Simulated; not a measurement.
# Cd32Te33: the cost of one run

Method: density functional theory, PAW datasets, plane waves.

1 further run of the same task is left out (for a known fault of the program).

### Step 1. The starting cell

65 atoms (32 Cd, 33 Te); a = 12.979 Å, b = 12.979 Å, c = 12.979 Å, α = 90.00°, β = 90.00°, γ = 90.00°. All atoms were shaken off their sites by about 0.02 Å along each axis. Defect site 1: (0.625, 0.625, 0.625). Starting moments add up to 1 μB.

The runs, in order: (2) PBEsol relaxation at the single k point (¼, ¼, ¼), on 1 × NVIDIA H100 80GB HBM3 with 11 threads of AMD EPYC 7R13.

### Step 2. Relaxation of the positions (PBEsol)

The input, in.yaml:

```yaml
crystal:
  lattice:
    - [12.978554, 0.000000, 0.000000]
    - [0.000000, 12.978554, 0.000000]
    - [0.000000, 0.000000, 12.978554]
  atoms:
    - { symbol: Cd, position: [0.000669, 0.999554, 0.998814] }
    - { symbol: Cd, position: [0.999814, 0.002124, 0.496922] }
    - { symbol: Cd, position: [0.999149, 0.498771, 0.998072] }
    - { symbol: Cd, position: [0.999266, 0.500275, 0.500995] }
    - { symbol: Cd, position: [0.502413, 0.001436, 0.999336] }
    - { symbol: Cd, position: [0.500693, 0.998255, 0.499858] }
    - { symbol: Cd, position: [0.500445, 0.500333, 0.999672] }
    - { symbol: Cd, position: [0.501248, 0.502425, 0.497354], spin: 0.167 }
    - { symbol: Cd, position: [0.252156, 0.249966, 0.999204] }
    - { symbol: Cd, position: [0.252711, 0.249634, 0.501861] }
    - { symbol: Cd, position: [0.249495, 0.749477, 0.001157] }
    - { symbol: Cd, position: [0.248910, 0.749601, 0.500378] }
    - { symbol: Cd, position: [0.751169, 0.250663, 0.998036] }
    - { symbol: Cd, position: [0.748418, 0.249934, 0.502076] }
    - { symbol: Cd, position: [0.749359, 0.752463, 0.998490] }
    - { symbol: Cd, position: [0.750327, 0.752346, 0.501496], spin: 0.167 }
    - { symbol: Cd, position: [0.249338, 0.003247, 0.252589] }
    - { symbol: Cd, position: [0.249959, 0.003578, 0.747024] }
    - { symbol: Cd, position: [0.250580, 0.500693, 0.249685] }
    - { symbol: Cd, position: [0.248544, 0.499748, 0.749093] }
    - { symbol: Cd, position: [0.747038, 0.999426, 0.249959] }
    - { symbol: Cd, position: [0.746506, 0.000011, 0.748184] }
    - { symbol: Cd, position: [0.748952, 0.499517, 0.252304] }
    - { symbol: Cd, position: [0.747740, 0.500791, 0.748502], spin: 0.167 }
    - { symbol: Cd, position: [0.998114, 0.250813, 0.250639] }
    - { symbol: Cd, position: [0.998235, 0.250142, 0.751683] }
    - { symbol: Cd, position: [0.002812, 0.749792, 0.250065] }
    - { symbol: Cd, position: [0.001033, 0.748983, 0.748786] }
    - { symbol: Cd, position: [0.500969, 0.250539, 0.250474] }
    - { symbol: Cd, position: [0.499758, 0.248456, 0.752580] }
    - { symbol: Cd, position: [0.498742, 0.749983, 0.250829] }
    - { symbol: Cd, position: [0.499587, 0.749233, 0.749852], spin: 0.167 }
    - { symbol: Te, position: [0.124812, 0.125570, 0.124332] }
    - { symbol: Te, position: [0.124138, 0.123980, 0.623995] }
    - { symbol: Te, position: [0.126855, 0.624582, 0.126007] }
    - { symbol: Te, position: [0.123298, 0.625842, 0.626442] }
    - { symbol: Te, position: [0.623363, 0.125619, 0.125416] }
    - { symbol: Te, position: [0.626909, 0.126984, 0.625758] }
    - { symbol: Te, position: [0.622371, 0.624058, 0.125174] }
    - { symbol: Te, position: [0.545253, 0.543661, 0.626204], spin: 0.167 }
    - { symbol: Te, position: [0.374837, 0.371016, 0.124510] }
    - { symbol: Te, position: [0.376755, 0.375974, 0.625736] }
    - { symbol: Te, position: [0.376431, 0.873374, 0.124978] }
    - { symbol: Te, position: [0.373695, 0.875167, 0.622760] }
    - { symbol: Te, position: [0.877451, 0.374223, 0.124507] }
    - { symbol: Te, position: [0.875881, 0.377412, 0.623174] }
    - { symbol: Te, position: [0.874638, 0.875917, 0.121724] }
    - { symbol: Te, position: [0.874118, 0.871648, 0.625210] }
    - { symbol: Te, position: [0.373395, 0.127089, 0.373344] }
    - { symbol: Te, position: [0.373101, 0.125706, 0.876016] }
    - { symbol: Te, position: [0.375182, 0.626241, 0.376260] }
    - { symbol: Te, position: [0.376374, 0.623346, 0.873321] }
    - { symbol: Te, position: [0.874856, 0.126119, 0.376316] }
    - { symbol: Te, position: [0.873507, 0.126976, 0.872903] }
    - { symbol: Te, position: [0.875902, 0.625605, 0.375124] }
    - { symbol: Te, position: [0.873549, 0.625614, 0.874426] }
    - { symbol: Te, position: [0.123026, 0.374772, 0.375832] }
    - { symbol: Te, position: [0.125982, 0.375833, 0.876175] }
    - { symbol: Te, position: [0.125467, 0.874495, 0.373698] }
    - { symbol: Te, position: [0.127272, 0.875377, 0.875444] }
    - { symbol: Te, position: [0.624516, 0.378348, 0.374195] }
    - { symbol: Te, position: [0.623821, 0.374006, 0.874086] }
    - { symbol: Te, position: [0.625688, 0.876247, 0.379398] }
    - { symbol: Te, position: [0.624898, 0.875531, 0.874500] }
    - { symbol: Te, position: [0.706345, 0.705895, 0.625650], spin: 0.167 }
  symmetry: { detect: false }
kpoints:
  mp_grid: { grid: [1, 1, 1], shift: [0.25, 0.25, 0.25] }
hamiltonian:
  xc: pbesol
total_charge: -1
magnetization:
  spin_polarized: true
scf:
  occupations: { method: fermi_dirac, width: 0.01 }
relax:
  f_tol: 0.03
  max_steps: 80
  escape_saddle: false
  adjacent_minimum: "off"
output:
  forces: true
  eigenvalues: true
  populations: true
  charged_corrections: { epsilon: 10.2 }
  write_density: true
  write_potential: true
  elf: true
  volumetric_format: npy
```

Started as:

```
dft run in.yaml --threads 11 --pin off --max-ram 112100MiB --runs-dir r --events-out ev --progress --plain --backend cuda --devices 0, --max-vram 75GiB
```

What time and memory should one allow on 1 × NVIDIA H100 80GB HBM3 with 11 threads of AMD EPYC 7R13, shared host?

About 32 s, with a peak of 2.1 GiB on the host.
